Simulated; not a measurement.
Debugging a rigid scan of one bond length of AlBH₂OS, SMILES S[B]1[O][AlH]1 (unnamed code through its Python package).

`scan_albh2os.py`:
```python
'''Potential curve of AlBH2OS along one bond.'''

from dataclasses import dataclass

import dft as az
import numpy as np


@dataclass(frozen=True)
class RunConfig:
    cutoff_ev: str = '6-31G*'
    functional: str = 'PBE0'


opts = RunConfig()

geometry_ang = [
    ('S', (-0.5216, 0.8512, -1.8227)),
    ('B', (-0.0625, -0.2971, -0.4713)),
    ('O', (0.778, -1.3862, 0.0411)),
    ('Al', (0.747, -0.3433, 1.478)),
    ('H', (-1.8743, 0.3668, -1.8857)),
    ('H', (0.9755, 0.7447, 2.6144)),
]
mol = az.Crystal.molecule()
for symbol, xyz in geometry_ang:
    mol = mol.atom(symbol, xyz)

symbols = [site.symbol for site in mol.cartesian_sites]
start = np.array([site.position_ang for site in mol.cartesian_sites])
axis = (start[4] - start[0]) / np.linalg.norm(start[4] - start[0])
moving = [4]
lengths, energies = [1.266, 1.323, 1.381, 1.438, 1.496, 1.553, 1.611, 1.697], []
for length in lengths:
    xyz = start.copy()
    xyz[moving] += (length - np.linalg.norm(start[4] - start[0])) * axis
    point = az.Crystal.molecule()
    for symbol, place in zip(symbols, xyz):
        point = point.atom(symbol, place.tolist())
    calculation = (
        point.calculation()
        .basis(opts.cutoff_ev)
        .functional(opts.functional)
    )
    report = calculation.run(threads=1).report
    energies.append(report['free_energy_ev'])
    print(f'r = {length:6.3f} A  E = {energies[-1]:.5f} eV  <S^2> = {abs(report["mean_field"]["state"]["spin_squared"]):.3f}')

# quartic fit about the minimum
fit = np.polynomial.Polynomial.fit(lengths, np.array(energies) - min(energies), 4).convert()
roots = [r.real for r in fit.deriv().roots() if abs(r.imag) < 1e-9 and fit.deriv(2)(r.real) > 0]
r_e = min(roots, key=lambda r: abs(r - lengths[int(np.argmin(energies))]))
print(f'minimum of the fit at {r_e:.4f} A, force constant {fit.deriv(2)(r_e):.2f} eV/A^2')
```

Running `python scan_albh2os.py` prints:
```text
Traceback (most recent call last):
  File "scan_albh2os.py", line 42, in <module>
    .basis(opts.cutoff_ev)
     ~~~~~^^^^^^^^^^^^^^^^
  ...
dft.errors.InputError: .basis: cutoff (an energy: a number in eV, or e.g. 30 * az.Ry) is a number, got '6-31G*'
```
(Library frames cut from the traceback.)

Find the fault and give the corrected script.

The fault: the basis name must go under gaussian=. The change:

```diff
--- before
+++ after
@@ -10,3 +10,3 @@
 class RunConfig:
-    cutoff_ev: str = '6-31G*'
+    basis_set: str = '6-31G*'
     functional: str = 'PBE0'
@@ -41,3 +41,3 @@
         point.calculation()
-        .basis(opts.cutoff_ev)
+        .basis(gaussian=opts.basis_set)
         .functional(opts.functional)
```

With that change:

```console
$ python scan_albh2os.py
r =  1.266 A  E = -20175.82974 eV  <S^2> = 0.000
r =  1.323 A  E = -20175.92574 eV  <S^2> = 0.000
r =  1.381 A  E = -20175.92164 eV  <S^2> = 0.000
r =  1.438 A  E = -20175.84423 eV  <S^2> = 0.000
r =  1.496 A  E = -20175.71178 eV  <S^2> = 0.000
r =  1.553 A  E = -20175.54458 eV  <S^2> = 0.000
r =  1.611 A  E = -20175.34908 eV  <S^2> = 0.000
r =  1.697 A  E = -20175.03190 eV  <S^2> = 0.000
minimum of the fit at 1.3490 A, force constant 26.50 eV/A^2
```

Notes:
- Total energies depend on the basis set; only differences at equal settings carry meaning.
- The rest of the molecule is held rigid at a force-field or estimated start geometry, and the basis set is modest; single-reference methods fail as a bond breaks.
- The orbitals are restricted, so S² is zero by construction.
- Finished in 20 s on 1 thread of Intel(R) Xeon(R) Platinum 8259CL CPU @ 2.50GHz (Skylake/Cascade Lake), on a shared host, peak memory 0.21 GiB.
